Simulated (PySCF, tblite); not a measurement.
# C₇H₁₅P: infrared bands, NMR shifts, electronic excitations and core binding energies in gas and solvents, part 2 of 3

tblite 0.8.0 and PySCF 2.14.0. Atoms count from 0. The steps go on from the part before.

### 6 Ultraviolet spectrum: B3LYP/def2-SVPD

Job settings and geometry (Å):

```
{"job": {"kind": "uv", "xc": "B3LYP", "basis": "def2-SVPD", "ip": true}, "charge": 0, "multiplicity": 1}
C      3.669872    -0.596601     0.106925
C      2.884583    -0.888487    -1.126494
C      1.670405    -0.425274    -1.462859
P      0.602612     0.792285    -0.634724
C     -0.891546    -0.277336    -0.230293
C     -0.545251    -1.522837     0.570927
C     -1.965589     0.567022     0.462699
C     -2.551302     1.683665    -0.386552
H      4.621182    -0.096699    -0.141739
H      3.937525    -1.532285     0.626089
H      3.125464     0.043773     0.813937
H      3.372550    -1.564475    -1.841261
H      1.261522    -0.749609    -2.428895
H      1.180207     0.766290     0.672495
H     -1.282453    -0.581519    -1.219939
H     -1.434316    -2.160573     0.711694
H     -0.169731    -1.250478     1.571138
H      0.232286    -2.122679     0.075566
H     -2.774905    -0.113843     0.781660
H     -1.547829     0.981949     1.398638
H     -3.329720     2.234535     0.162543
H     -1.779297     2.405805    -0.693965
H     -3.009756     1.282977    -1.305089
```

With the program's defaults for keys left out, this is: TDDFT B3LYP/def2-SVPD, vertical, gas phase, core orbitals frozen in the response.

The log of the run:

```text
coarse grid: 18528 points
cycle   1  E = -616.6736362161  dE =  4.010e-01  |g| = 5.031e-01  |ddm| = 8.299e+00
cycle   2  E = -616.6402089033  dE =  3.343e-02  |g| = 6.162e-01  |ddm| = 2.254e+00
cycle   3  E = -616.7460165371  dE = -1.058e-01  |g| = 5.298e-02  |ddm| = 1.146e+00
cycle   4  E = -616.7464588795  dE = -4.423e-04  |g| = 3.709e-02  |ddm| = 1.946e-01
cycle   5  E = -616.7467974138  dE = -3.385e-04  |g| = 1.044e-02  |ddm| = 7.301e-02
cycle   6  E = -616.7468244231  dE = -2.701e-05  |g| = 3.794e-03  |ddm| = 2.613e-02
cycle   7  E = -616.7468281505  dE = -3.727e-06  |g| = 6.259e-04  |ddm| = 6.840e-03
final grid: 170968 points
cycle   8  E = -616.8423978885  dE = -6.704e-05  |g| = 5.845e-03  |ddm| = 2.263e-01
cycle   9  E = -616.8423934168  dE =  4.472e-06  |g| = 7.105e-03  |ddm| = 2.625e-02
cycle  10  E = -616.8424071874  dE = -1.377e-05  |g| = 5.429e-04  |ddm| = 1.372e-02
cycle  11  E = -616.8424072483  dE = -6.089e-08  |g| = 3.028e-04  |ddm| = 1.700e-03
cycle  12  E = -616.8424072699  dE = -2.167e-08  |g| = 9.303e-05  |ddm| = 6.131e-04
cycle  13  E = -616.8424072723  dE = -2.375e-09  |g| = 2.845e-05  |ddm| = 2.478e-04
cycle  14  E = -616.8424072725  dE = -2.078e-10  |g| = 6.170e-06  |ddm| = 5.454e-05
converged SCF energy = -616.8424072725

Static polarisability (au): isotropic 117.645, principal 97.974 102.381 152.578

Singlet excitations
state   eV       nm        f      main configurations
  1   5.3676    231.0   0.25246   H->L 0.93
  2   5.7455    215.8   0.02201   H->L+1 0.96
  3   5.9383    208.8   0.00460   H->L+2 0.73, H->L+3 0.21
  4   6.0547    204.8   0.00594   H->L+3 0.73, H->L+2 0.18
  5   6.2758    197.6   0.01979   H->L+4 0.94
  6   6.5583    189.0   0.01108   H->L+5 0.95
  7   6.7277    184.3   0.07402   H->L+6 0.88
  8   6.9741    177.8   0.09384   H-1->L 0.46, H->L+7 0.25, H-2->L 0.10
  9   7.0357    176.2   0.05064   H->L+7 0.70, H-1->L 0.16
 10   7.2811    170.3   0.01893   H->L+9 0.56, H-1->L+1 0.34

Triplet excitations (Tamm-Dancoff, eV): 3.9055 5.1046 5.2990 5.7621
Vertical ionisation energy (delta-SCF) = 8.0200 eV
```

Wall time 4.8 min (1 thread of Arm Neoverse N1, shared host); peak memory 1.1 GiB.

The orbitals next to the gap, with their largest atomic shares:

| orbital | eV | atoms |
| --- | --- | --- |
| HOMO−3 | -8.83 | P3 14 %, C4 13 %, C2 11 % |
| HOMO−2 | -8.54 | C4 20 %, P3 19 %, C6 13 % |
| HOMO−1 | -7.71 | C2 32 %, P3 21 %, C1 20 % |
| HOMO | -6.08 | P3 42 %, C2 15 %, C1 15 % |
| LUMO | -0.19 | C1 30 %, C2 28 %, P3 12 % |
| LUMO+1 | 0.45 | P3 10 %, C5 10 %, C0 9 % |
| LUMO+2 | 0.71 | C1 12 %, C2 10 %, C0 10 % |

With each of the 10 states as a Gaussian band of 0.4 eV half-width at 1/e, the curve within the window shown has maxima at 231 nm (ε 11,000), 180 nm (ε 8,600) L/(mol cm). Beyond the last state computed it falls off for lack of states. The curve at chosen wavelengths:

(nm, ε (L/mol/cm)): (164, 1168), (168, 3001), (172, 5584), (176, 7821), (179, 8566), (183, 8077), (187, 6483), (191, 4689), (195, 3296), (199, 2482), (202, 2239), (206, 2393), (210, 3138), (214, 4506), (218, 6368), (222, 8347), (225, 9593), (229, 10548), (233, 10476), (237, 9451), (241, 7799), (245, 5931), (248, 4598), (252, 3085), (256, 1944), (260, 1158)

Ground-state properties from the same run:

| property | computed |
| --- | --- |
| dipole moment (D) | 1.21 |
| polarisability (Å³) | 17.43 |
| HOMO–LUMO gap (eV) | 5.90 |
| −ε(HOMO) (eV) | 6.08 |

### 7 Nuclear shieldings: B3LYP/pcSseg-1

The job, as its differences from that of step 6:

```diff
@@ -1,2 +1,2 @@
-{"job": {"kind": "uv", "xc": "B3LYP", "basis": "def2-SVPD", "ip": true}, "charge": 0, "multiplicity": 1}
+{"job": {"kind": "nmr", "xc": "B3LYP", "basis": "pcSseg-1", "pop": false}, "charge": 0, "multiplicity": 1}
 C      3.669872    -0.596601     0.106925
```

With the program's defaults for keys left out, this is: GIAO B3LYP/pcSseg-1 NMR shielding, non-relativistic, gas phase.

The log of the run:

```text
coarse grid: 18528 points
cycle   1  E = -616.9466658707  dE =  4.660e-01  |g| = 5.276e-01  |ddm| = 4.131e+00
cycle   2  E = -616.9134768570  dE =  3.319e-02  |g| = 6.370e-01  |ddm| = 1.055e+00
cycle   3  E = -617.0231363361  dE = -1.097e-01  |g| = 5.227e-02  |ddm| = 6.242e-01
cycle   4  E = -617.0235646016  dE = -4.283e-04  |g| = 3.538e-02  |ddm| = 9.535e-02
cycle   5  E = -617.0238594686  dE = -2.949e-04  |g| = 9.628e-03  |ddm| = 3.669e-02
cycle   6  E = -617.0238809197  dE = -2.145e-05  |g| = 4.116e-03  |ddm| = 1.323e-02
cycle   7  E = -617.0238850470  dE = -4.127e-06  |g| = 7.416e-04  |ddm| = 3.849e-03
final grid: 170968 points
cycle   8  E = -617.0881299215  dE = -4.504e-05  |g| = 6.833e-03  |ddm| = 2.875e-02
cycle   9  E = -617.0881241731  dE =  5.748e-06  |g| = 8.232e-03  |ddm| = 1.275e-02
cycle  10  E = -617.0881420338  dE = -1.786e-05  |g| = 6.519e-04  |ddm| = 7.521e-03
cycle  11  E = -617.0881421186  dE = -8.480e-08  |g| = 3.108e-04  |ddm| = 9.355e-04
cycle  12  E = -617.0881421408  dE = -2.219e-08  |g| = 9.547e-05  |ddm| = 3.193e-04
cycle  13  E = -617.0881421431  dE = -2.325e-09  |g| = 2.723e-05  |ddm| = 1.308e-04
cycle  14  E = -617.0881421433  dE = -1.753e-10  |g| = 6.962e-06  |ddm| = 2.558e-05
converged SCF energy = -617.0881421433

GIAO shielding tensors (ppm)
atom      isotropic    diamagn.    paramagn.     s11        s22        s33       span
  0 C      161.031     248.080     -87.050    143.886    162.930    176.276     32.391
  1 C       35.838     254.333    -218.495    -84.244     39.299    152.460    236.704
  2 C       44.462     264.789    -220.327    -64.155     53.210    144.331    208.486
  3 P      363.332     969.762    -606.430    280.357    349.560    460.078    179.720
  4 C      141.113     253.695    -112.583    135.016    136.979    151.342     16.326
  5 C      152.472     248.677     -96.206    133.140    146.258    178.017     44.877
  6 C      145.735     247.246    -101.511    130.533    141.773    164.900     34.367
  7 C      163.019     244.516     -81.497    150.241    160.481    178.336     28.095
  8 H       29.684      26.078       3.605     25.989     26.944     36.119     10.130
  9 H       29.666      28.422       1.243     26.305     27.139     35.553      9.247
 10 H       29.262      32.949      -3.687     24.377     30.769     32.640      8.263
 11 H       25.154      29.290      -4.136     22.541     24.207     28.714      6.172
 12 H       25.890      33.132      -7.242     23.280     25.364     29.026      5.745
 13 H       27.662      34.300      -6.638     23.809     27.762     31.415      7.606
 14 H       30.348      35.446      -5.098     27.488     29.250     34.306      6.817
 15 H       30.191      31.227      -1.036     25.562     27.686     37.325     11.763
 16 H       30.734      33.078      -2.344     27.817     28.906     35.478      7.661
 17 H       29.507      33.286      -3.779     24.153     30.201     34.167     10.014
 18 H       29.796      31.176      -1.379     24.342     29.839     35.207     10.865
 19 H       30.371      32.602      -2.231     26.506     29.968     34.640      8.134
 20 H       30.263      26.647       3.617     25.813     27.463     37.515     11.702
 21 H       29.597      29.907      -0.310     24.376     30.386     34.029      9.653
 22 H       30.564      29.077       1.487     26.632     28.531     36.529      9.897
```

Wall time 67 s (1 thread of Arm Neoverse N1, shared host); peak memory 1 GiB.

This run: δ C1 143.4, C2 134.8, C4 38.1, C6 33.5, H11 6.23, H12 5.49 ppm.

### 8 X-ray photoelectron lines: SCAN, X2C

The job, as its differences from that of step 7:

```diff
@@ -1,2 +1,2 @@
-{"job": {"kind": "nmr", "xc": "B3LYP", "basis": "pcSseg-1", "pop": false}, "charge": 0, "multiplicity": 1}
+{"job": {"kind": "xps"}, "charge": 0, "multiplicity": 1}
 C      3.669872    -0.596601     0.106925
```

With the program's defaults for keys left out, this is: delta-SCF UKS SCAN, pcX-2 on the ionised atom, pcseg-1 elsewhere, spin-free X2C.

The log of the run:

```text
ground state, core basis on atom 0 (C), 222 functions
  cycle   1  E = -617.64361834  |g| = 6.16e-01
  cycle   2  E = -617.56460124  |g| = 8.08e-01
  cycle   3  E = -617.75145388  |g| = 8.21e-02
  cycle   4  E = -617.75272881  |g| = 5.15e-02
  cycle   5  E = -617.75336794  |g| = 1.89e-02
  cycle   6  E = -617.75345436  |g| = 7.67e-03
  cycle   7  E = -617.75347358  |g| = 1.58e-03
  cycle   8  E = -617.75347331  |g| = 7.63e-04
  cycle   9  E = -617.75347171  |g| = 1.72e-04
  E(ground) = -617.79286935 Eh
hole in C 1s of atom 0
  cycle   1  E = -606.51003444  |g| = 1.50e+00
  cycle   2  E = -605.52605982  |g| = 1.94e+00
  cycle   3  E = -606.92589706  |g| = 4.97e-01
  cycle   4  E = -606.95682531  |g| = 4.45e-01
  cycle   5  E = -607.07193486  |g| = 6.75e-02
  cycle   6  E = -607.07359235  |g| = 2.51e-02
  cycle   7  E = -607.07394414  |g| = 7.68e-03
  cycle   8  E = -607.07398347  |g| = 4.42e-03
  cycle   9  E = -607.07399663  |g| = 2.16e-03
  cycle  10  E = -607.07400512  |g| = 1.31e-03
  cycle  11  E = -607.07401023  |g| = 1.03e-03
  cycle  12  E = -607.07401326  |g| = 7.68e-04
  cycle  13  E = -607.07401863  |g| = 5.85e-04
  cycle  14  E = -607.07402078  |g| = 3.70e-04
  E(ion) = -607.11249744 Eh   <S^2> = 0.7701   hole on atom = 1.000   binding energy = 290.628 eV
ground state, core basis on atom 1 (C), 222 functions
  cycle   1  E = -617.75563268  |g| = 5.90e-02
  cycle   2  E = -617.75545896  |g| = 3.39e-02
  cycle   3  E = -617.75538758  |g| = 3.69e-02
  cycle   4  E = -617.75572140  |g| = 9.54e-03
  cycle   5  E = -617.75574814  |g| = 3.48e-04
  cycle   6  E = -617.75574787  |g| = 1.64e-04
  E(ground) = -617.79514488 Eh
hole in C 1s of atom 1
  cycle   1  E = -606.50278697  |g| = 1.51e+00
  cycle   2  E = -604.92518094  |g| = 2.18e+00
  cycle   3  E = -606.87816574  |g| = 5.87e-01
  cycle   4  E = -606.94073205  |g| = 4.99e-01
  cycle   5  E = -607.09551857  |g| = 1.00e-01
  cycle   6  E = -607.09996938  |g| = 4.14e-02
  cycle   7  E = -607.10095675  |g| = 1.29e-02
  cycle   8  E = -607.10109325  |g| = 5.42e-03
  cycle   9  E = -607.10112433  |g| = 3.25e-03
  cycle  10  E = -607.10114244  |g| = 1.93e-03
  cycle  11  E = -607.10114699  |g| = 1.20e-03
  cycle  12  E = -607.10115041  |g| = 4.06e-04
  E(ion) = -607.14004298 Eh   <S^2> = 0.7978   hole on atom = 1.000   binding energy = 289.940 eV
ground state, core basis on atom 2 (C), 222 functions
  cycle   1  E = -617.75535915  |g| = 6.13e-02
  cycle   2  E = -617.75470168  |g| = 5.68e-02
  cycle   3  E = -617.75505320  |g| = 4.25e-02
  cycle   4  E = -617.75554347  |g| = 5.96e-03
  cycle   5  E = -617.75555167  |g| = 5.89e-04
  cycle   6  E = -617.75555144  |g| = 2.22e-04
  E(ground) = -617.79499638 Eh
hole in C 1s of atom 2
  cycle   1  E = -606.50852827  |g| = 1.52e+00
  cycle   2  E = -604.52648595  |g| = 2.30e+00
  cycle   3  E = -606.87498785  |g| = 5.88e-01
  cycle   4  E = -606.90513926  |g| = 5.70e-01
  cycle   5  E = -607.08362216  |g| = 1.84e-01
  cycle   6  E = -607.10258935  |g| = 5.61e-02
  cycle   7  E = -607.10442219  |g| = 1.72e-02
  cycle   8  E = -607.10465474  |g| = 9.27e-03
  cycle   9  E = -607.10476603  |g| = 5.87e-03
  cycle  10  E = -607.10484136  |g| = 4.36e-03
  cycle  11  E = -607.10488156  |g| = 2.41e-03
  cycle  12  E = -607.10489221  |g| = 1.22e-03
  cycle  13  E = -607.10489492  |g| = 5.11e-04
  cycle  14  E = -607.10489469  |g| = 2.00e-04
  E(ion) = -607.14356559 Eh   <S^2> = 0.8155   hole on atom = 1.000   binding energy = 289.840 eV
ground state, core basis on atom 3 (P), 233 functions
  cycle   1  E = -617.87048585  |g| = 3.40e-01
  cycle   2  E = -617.87011519  |g| = 5.04e-02
  cycle   3  E = -617.86837689  |g| = 9.45e-02
  cycle   4  E = -617.87075778  |g| = 1.27e-02
  cycle   5  E = -617.87080861  |g| = 4.25e-03
  cycle   6  E = -617.87081376  |g| = 7.40e-04
  cycle   7  E = -617.87081083  |g| = 1.37e-04
  E(ground) = -617.88026842 Eh
hole in P 1s of atom 3
  cycle   1  E = -537.72414666  |g| = 4.72e+00
  cycle   2  E = -537.36457648  |g| = 2.41e+00
  cycle   3  E = -537.25197125  |g| = 1.53e+00
  cycle   4  E = -538.72689977  |g| = 4.90e-01
  cycle   5  E = -538.82540931  |g| = 3.20e-01
  cycle   6  E = -538.87649705  |g| = 1.03e-01
  cycle   7  E = -538.88094382  |g| = 4.64e-02
  cycle   8  E = -538.88211934  |g| = 1.26e-02
  cycle   9  E = -538.88218360  |g| = 6.36e-03
  cycle  10  E = -538.88220516  |g| = 1.50e-03
  cycle  11  E = -538.88220681  |g| = 5.12e-04
  cycle  12  E = -538.88220742  |g| = 2.05e-04
  E(ion) = -538.89263950 Eh   <S^2> = 0.7523   hole on atom = 1.000   binding energy = 2149.363 eV
hole in P 2p of atom 3
  cycle   1  E = -612.46311051  |g| = 1.39e+00
  cycle   2  E = -611.96031474  |g| = 1.47e+00
  cycle   3  E = -612.69121179  |g| = 5.21e-01
  cycle   4  E = -612.82796381  |g| = 2.51e-01
  cycle   5  E = -612.85658873  |g| = 1.11e-01
  cycle   6  E = -612.86290655  |g| = 3.31e-02
  cycle   7  E = -612.86347497  |g| = 9.93e-03
  cycle   8  E = -612.86352702  |g| = 3.52e-03
  cycle   9  E = -612.86353288  |g| = 1.70e-03
  cycle  10  E = -612.86353463  |g| = 7.56e-04
  cycle  11  E = -612.86353732  |g| = 4.14e-04
  E(ion) = -612.88360112 Eh   <S^2> = 0.7537   hole on atom = 1.002   binding energy = 135.966 eV
  2p3/2 = 135.757 eV   2p1/2 = 136.651 eV
ground state, core basis on atom 4 (C), 222 functions
  cycle   1  E = -617.75447524  |g| = 7.09e-02
  cycle   2  E = -617.75404820  |g| = 5.60e-02
  cycle   3  E = -617.75485621  |g| = 2.40e-02
  cycle   4  E = -617.75501281  |g| = 9.16e-03
  cycle   5  E = -617.75503439  |g| = 2.24e-03
  cycle   6  E = -617.75503749  |g| = 4.52e-04
  E(ground) = -617.79430443 Eh
hole in C 1s of atom 4
  cycle   1  E = -606.49630500  |g| = 1.52e+00
  cycle   2  E = -605.10657393  |g| = 2.22e+00
  cycle   3  E = -606.98157864  |g| = 4.56e-01
  cycle   4  E = -607.02335244  |g| = 3.26e-01
  cycle   5  E = -607.08398696  |g| = 1.14e-01
  cycle   6  E = -607.08991267  |g| = 4.58e-02
  cycle   7  E = -607.09100101  |g| = 1.07e-02
  cycle   8  E = -607.09106910  |g| = 4.61e-03
  cycle   9  E = -607.09108610  |g| = 1.81e-03
  cycle  10  E = -607.09109000  |g| = 9.32e-04
  cycle  11  E = -607.09109101  |g| = 5.64e-04
  cycle  12  E = -607.09109260  |g| = 2.92e-04
  E(ion) = -607.13001509 Eh   <S^2> = 0.7752   hole on atom = 1.000   binding energy = 290.190 eV
ground state, core basis on atom 5 (C), 222 functions
  cycle   1  E = -617.75325914  |g| = 5.74e-02
  cycle   2  E = -617.75320606  |g| = 2.14e-02
  cycle   3  E = -617.75318077  |g| = 2.32e-02
  cycle   4  E = -617.75331095  |g| = 5.64e-03
  cycle   5  E = -617.75331795  |g| = 4.65e-04
  E(ground) = -617.79276153 Eh
hole in C 1s of atom 5
  cycle   1  E = -606.51767206  |g| = 1.51e+00
  cycle   2  E = -605.50695997  |g| = 1.98e+00
  cycle   3  E = -606.99823204  |g| = 4.08e-01
  cycle   4  E = -607.04521920  |g| = 2.66e-01
  cycle   5  E = -607.08217795  |g| = 7.99e-02
  cycle   6  E = -607.08456647  |g| = 3.86e-02
  cycle   7  E = -607.08539405  |g| = 1.28e-02
  cycle   8  E = -607.08547387  |g| = 5.94e-03
  cycle   9  E = -607.08549407  |g| = 1.48e-03
  cycle  10  E = -607.08549529  |g| = 9.89e-04
  cycle  11  E = -607.08549609  |g| = 3.44e-04
  E(ion) = -607.12434093 Eh   <S^2> = 0.7683   hole on atom = 1.000   binding energy = 290.303 eV
ground state, core basis on atom 6 (C), 222 functions
  cycle   1  E = -617.75457488  |g| = 5.76e-02
  cycle   2  E = -617.75454034  |g| = 2.06e-02
  cycle   3  E = -617.75454109  |g| = 2.02e-02
  cycle   4  E = -617.75464808  |g| = 2.68e-03
  cycle   5  E = -617.75465090  |g| = 8.70e-04
  cycle   6  E = -617.75464833  |g| = 2.22e-04
  E(ground) = -617.79381964 Eh
hole in C 1s of atom 6
  cycle   1  E = -606.50893494  |g| = 1.51e+00
  cycle   2  E = -604.46209006  |g| = 2.37e+00
  cycle   3  E = -606.87683011  |g| = 5.76e-01
  cycle   4  E = -606.99544608  |g| = 3.80e-01
  cycle   5  E = -607.07836666  |g| = 9.72e-02
  cycle   6  E = -607.08241114  |g| = 3.03e-02
  cycle   7  E = -607.08291387  |g| = 9.89e-03
  cycle   8  E = -607.08297114  |g| = 4.33e-03
  cycle   9  E = -607.08298304  |g| = 1.79e-03
  cycle  10  E = -607.08298644  |g| = 1.06e-03
  cycle  11  E = -607.08298565  |g| = 8.50e-04
  cycle  12  E = -607.08298740  |g| = 1.97e-04
  E(ion) = -607.12148854 Eh   <S^2> = 0.7696   hole on atom = 1.000   binding energy = 290.409 eV
ground state, core basis on atom 7 (C), 222 functions
  cycle   1  E = -617.75371740  |g| = 5.81e-02
  cycle   2  E = -617.75366197  |g| = 2.34e-02
  cycle   3  E = -617.75369551  |g| = 2.03e-02
  cycle   4  E = -617.75379694  |g| = 1.32e-03
  cycle   5  E = -617.75379848  |g| = 3.43e-04
  E(ground) = -617.79303211 Eh
hole in C 1s of atom 7
  cycle   1  E = -606.52333858  |g| = 1.50e+00
  cycle   2  E = -604.63098545  |g| = 2.22e+00
  cycle   3  E = -606.91057168  |g| = 5.30e-01
  cycle   4  E = -607.01502049  |g| = 3.42e-01
  cycle   5  E = -607.08069392  |g| = 1.03e-01
  cycle   6  E = -607.08490880  |g| = 4.57e-02
  cycle   7  E = -607.08588599  |g| = 1.77e-02
  cycle   8  E = -607.08603050  |g| = 9.21e-03
  cycle   9  E = -607.08608166  |g| = 2.70e-03
  cycle  10  E = -607.08608716  |g| = 1.61e-03
  cycle  11  E = -607.08608847  |g| = 4.27e-04
  E(ion) = -607.12461977 Eh   <S^2> = 0.7678   hole on atom = 1.000   binding energy = 290.302 eV
```

Run time: 6.7 min. Hardware: 1 thread of Arm Neoverse N1, shared host; peak memory 0.73 GiB.

The holes in one table. −ε is the ground-state orbital energy:

| hole | stands for | environment | ΔSCF (eV; 2p as the shell's mean) | −ε (eV) | ⟨S²⟩ |
| --- | --- | --- | --- | --- | --- |
| C1s on C0 | C0 | allylic methyl carbon | 290.63 | 273.6 | 0.770 |
| C1s on C1 | C1 | alkene CH | 289.94 | 273.9 | 0.798 |
| C1s on C2 | C2 | alkene CH | 289.84 | 273.7 | 0.816 |
| P1s on P3 | P3 | phosphorus bonded to 2 C, H | 2149.36 | 2092.4 | 0.752 |
| P2p on P3 | P3 | phosphorus bonded to 2 C, H | 136.05 | 125.3 | 0.754 |
| C1s on C4 | C4 | sp3 CH bonded to P | 290.19 | 274.0 | 0.775 |
| C1s on C5 | C5 | methyl carbon | 290.30 | 273.4 | 0.768 |
| C1s on C6 | C6 | sp3 CH2 | 290.41 | 273.7 | 0.770 |
| C1s on C7 | C7 | methyl carbon | 290.30 | 273.2 | 0.768 |

With the spin-orbit splitting: P3 2p3/2 135.76, 2p1/2 136.65 eV. The table gives each 2p level as the mean over the whole 2p shell (two parts 2p3/2, one part 2p1/2), which differs a little from the single hole in the log.

(Continued in part 3 of 3.)
